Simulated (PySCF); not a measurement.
**SeO2 (selenium dioxide) at FCI/STO-6G**

What is the vertical singlet–triplet gap of SeO2 (selenium dioxide) at FCI/STO-6G? 

The results are computed with PySCF 2.14.0.

17 further runs of the same task are left out: 7 that didn't finish, 10 set aside as unsound or not needed.

## 1. Starting point

SeO2 has 3 atoms, charge 0, and is taken as a singlet. SMILES: `O=[Se]=O`. Geometry: a GFN2-xTB relaxation, a rough one for these elements and not checked as a minimum.

Bond lengths: O1–Se2 1.567 Å, Se2–O3 1.568 Å. Angles: O1–Se2–O3 109.3°.

## 2. The energy at FCI/STO-6G

run.py reads:

```python
from pyscf import gto, scf, mcscf
from pyscf import fci

mol = gto.M(
    atom=[
    ('O', (0.451050, -1.230020, 0.101400)),
    ('Se', (-0.535420, -0.070350, -0.271180)),
    ('O', (0.084370, 1.300380, 0.169780)),
],
    max_memory=1860,
    basis='sto-6g',
    spin=0,
    verbose=3,
)

calc0 = scf.RHF(mol)
calc0.conv_tol = 1e-10
calc0.kernel()
if not calc0.converged:
    calc0 = calc0.newton().run(calc0.mo_coeff, calc0.mo_occ)

cas = mcscf.CASCI(calc0, calc0.mo_coeff.shape[-1] - 11, (mol.nelec[0] - 11, mol.nelec[1] - 11))  # full CI above the frozen core
cas.fcisolver = fci.direct_spin0.FCI(mol)  # even spin states alone
cas.kernel()
print('<S^2> = %.4f' % cas.fcisolver.spin_square(cas.ci, cas.ncas, cas.nelecas)[0])
etot = cas.e_tot
print('E = %.10f Eh' % etot)
```

The run is started by

```bash
OMP_NUM_THREADS=1 python run.py
```

Standard output:

```text
converged SCF energy = -2536.5338327553
CASCI E = -2536.76778673217  E(CI) = -231.768268579963  S^2 = 0.0000000
<S^2> = 0.0000
E = -2536.7677867322 Eh
```

Run time: 25 s. Hardware: 1 thread of Arm Neoverse V2, shared host; peak memory 0.22 GiB.

## 3. The triplet

run.py reads:

```python
from pyscf import gto, mcscf

mol = gto.M(
    atom='''
O    0.451050  -1.230020   0.101400
Se  -0.535420  -0.070350  -0.271180
O    0.084370   1.300380   0.169780
''',
    max_memory=1860,
    charge=0,
    spin=2,
    basis='sto-6g',
    verbose=4,
)

mf = mol.ROHF()
mf.conv_tol = 1e-10
mf.kernel()
if not mf.converged:
    mf = mf.newton().run(mf.mo_coeff, mf.mo_occ)

cas = mcscf.CASCI(mf, mf.mo_coeff.shape[-1] - 11, (mol.nelec[0] - 11, mol.nelec[1] - 11))  # full CI above the frozen core
cas.fix_spin_(ss=2.0)
cas.kernel()
energy = cas.e_tot
print('E = %.10f Eh' % energy)
```

The run is started by

```bash
OMP_NUM_THREADS=1 python run.py
```

Standard output:

```text
PySCF version 2.14.0

[INPUT] num. atoms = 3
[INPUT] num. electrons = 50
[INPUT] charge = 0
[INPUT] spin (= nelec alpha-beta = 2S) = 2
[INPUT] symmetry False subgroup None
[INPUT] Mole.unit = angstrom
[INPUT] Symbol           X                Y                Z      unit          X                Y                Z       unit  Magmom
[INPUT]  1 O      0.451050000000  -1.230020000000   0.101400000000 AA    0.852360968485  -2.324400927738   0.191618229031 Bohr   0.0
[INPUT]  2 Se    -0.535420000000  -0.070350000000  -0.271180000000 AA   -1.011797161615  -0.132942232863  -0.512455930460 Bohr   0.0
[INPUT]  3 O      0.084370000000   1.300380000000   0.169780000000 AA    0.159436193130   2.457362057862   0.320837701429 Bohr   0.0

nuclear repulsion = 196.88900900996
number of shells = 14
number of NR pGTOs = 168
number of NR cGTOs = 28
basis = sto-6g
ecp = {}

******** <class 'pyscf.scf.rohf.ROHF'> ********
method = ROHF
initial guess = minao
damping factor = 0
level_shift factor = 0
DIIS = <class 'pyscf.scf.diis.CDIIS'>
diis_start_cycle = 1
diis_space = 8
diis_damp = 0
SCF conv_tol = 1e-10
SCF conv_tol_grad = None
SCF max_cycles = 50
direct_scf = True
direct_scf_tol = 1e-13
num. doubly occ = 24  num. singly occ = 2
Set gradient conv threshold to 1e-05
init E= -2534.41158491224
  HOMO = -0.311655047398931  LUMO = 0.0451710421343573  gap/eV = 9.70973
cycle= 1 E= -2536.44188816456  delta_E= -2.03  |g|= 0.336  |ddm|= 2.19
  HOMO = -0.026960138959066  LUMO = 0.475187952078415  gap/eV = 13.66415
cycle= 2 E= -2536.49936010587  delta_E= -0.0575  |g|= 0.151  |ddm|= 0.662
  HOMO = -0.0547064073513249  LUMO = 0.472288854059752  gap/eV = 14.34027
cycle= 3 E= -2536.50955810858  delta_E= -0.0102  |g|= 0.0191  |ddm|= 0.182
  HOMO = -0.0507855203146504  LUMO = 0.475783153984142  gap/eV = 14.32866
cycle= 4 E= -2536.50999953642  delta_E= -0.000441  |g|= 0.00492  |ddm|= 0.049
  HOMO = -0.0511757957131856  LUMO = 0.475867805228442  gap/eV = 14.34159
cycle= 5 E= -2536.51004030861  delta_E= -4.08e-05  |g|= 0.00207  |ddm|= 0.0156
  HOMO = -0.0509426239568777  LUMO = 0.475940423107722  gap/eV = 14.33722
cycle= 6 E= -2536.51004883859  delta_E= -8.53e-06  |g|= 0.00102  |ddm|= 0.00765
  HOMO = -0.0509349536147811  LUMO = 0.475941313948526  gap/eV = 14.33703
cycle= 7 E= -2536.51005227776  delta_E= -3.44e-06  |g|= 0.0014  |ddm|= 0.00258
  HOMO = -0.0509327681560403  LUMO = 0.476084289359359  gap/eV = 14.34086
cycle= 8 E= -2536.5100472349  delta_E= 5.04e-06  |g|= 0.00124  |ddm|= 0.00395
  HOMO = -0.0509134337158613  LUMO = 0.476133371820625  gap/eV = 14.34167
cycle= 9 E= -2536.51004482194  delta_E= 2.41e-06  |g|= 0.000127  |ddm|= 0.00598
  HOMO = -0.0509101664471571  LUMO = 0.476159714359186  gap/eV = 14.34230
cycle= 10 E= -2536.51004484249  delta_E= -2.06e-08  |g|= 3.99e-05  |ddm|= 0.000418
  HOMO = -0.0509031864291847  LUMO = 0.476170511073161  gap/eV = 14.34241
cycle= 11 E= -2536.51004484491  delta_E= -2.42e-09  |g|= 1.65e-05  |ddm|= 0.00015
  HOMO = -0.0509029539288136  LUMO = 0.476172374344586  gap/eV = 14.34245
cycle= 12 E= -2536.51004484518  delta_E= -2.72e-10  |g|= 1.45e-05  |ddm|= 3.96e-05
  HOMO = -0.0509031373099051  LUMO = 0.4761730678238  gap/eV = 14.34247
cycle= 13 E= -2536.51004484554  delta_E= -3.6e-10  |g|= 1.23e-05  |ddm|= 6.12e-05
  HOMO = -0.0509028116051611  LUMO = 0.476173733003997  gap/eV = 14.34248
cycle= 14 E= -2536.51004484616  delta_E= -6.18e-10  |g|= 6.91e-06  |ddm|= 0.000152
  HOMO = -0.0509030252302313  LUMO = 0.476171469022657  gap/eV = 14.34243
cycle= 15 E= -2536.51004484636  delta_E= -2.06e-10  |g|= 2.66e-06  |ddm|= 0.000103
  HOMO = -0.0509030576287858  LUMO = 0.476169824854516  gap/eV = 14.34238
cycle= 16 E= -2536.5100448464  delta_E= -3.55e-11  |g|= 3.02e-07  |ddm|= 5.76e-05
  HOMO = -0.0509030454770687  LUMO = 0.476169807642382  gap/eV = 14.34238
Extra cycle  E= -2536.5100448464  delta_E= 9.09e-13  |g|= 2.47e-07  |ddm|= 8.03e-07
converged SCF energy = -2536.5100448464

******** <class 'pyscf.mcscf.casci.CASCI'> ********
CAS (15e+13e, 17o), ncore = 11, nvir = 0
natorb = False
canonicalization = True
sorting_mo_energy = False
******** <class 'pyscf.fci.addons.SpinPenaltyFCISolver'> ********
max. cycles = 200
conv_tol = 1e-08
davidson only = True
linear dependence = 1e-12
level shift = 0.001
max iter space = 12
nroots = 1
pspace_size = 400
spin = None
Density matrix diagonal elements [1.99979866 1.99993177 1.99997835 1.99995358 1.99998707 1.99587562
 1.99372459 1.99549437 1.91002559 1.98711116 1.96565475 1.01941485
 1.97688081 1.96150725 1.06925271 0.06053215 0.06487672]
CASCI converged
CASCI E = -2536.71216052438  E(CI) = -231.718122405828  S^2 = 2.0000000
E = -2536.7121605244 Eh
```

Run time: 25 s. Hardware: 1 thread of Arm Neoverse V2, shared host; peak memory 0.19 GiB.

## 4. Results

At FCI/STO-6G, 11 core orbitals frozen:

| quantity | value |
| --- | --- |
| singlet: total energy | -2536.76779 Eh |
| singlet: dipole moment (Hartree–Fock density) | 2.15 D |
| singlet: HOMO energy (Hartree–Fock orbitals) | -7.26 eV |
| singlet: LUMO energy (Hartree–Fock orbitals) | 3.47 eV |
| singlet: HOMO–LUMO gap (Hartree–Fock orbitals) | 10.72 eV |
| singlet: correlation energy (11 core orbitals frozen) | -234.0 mEh |
| triplet: total energy | -2536.71216 Eh |
| triplet: dipole moment (Hartree–Fock density) | 1.44 D |
| triplet: correlation energy (11 core orbitals frozen) | -202.1 mEh |
| vertical energy of the triplet above the singlet | 1.514 eV |

What this shows: At this shape the triplet lies 1.51 eV (35 kcal/mol) above the singlet. In a minimal basis such a difference can be off by several eV, whatever the method. Mulliken charges (triplet) of the mean-field density run from -0.38 on O3 to +0.77 on Se2; they depend strongly on the basis.
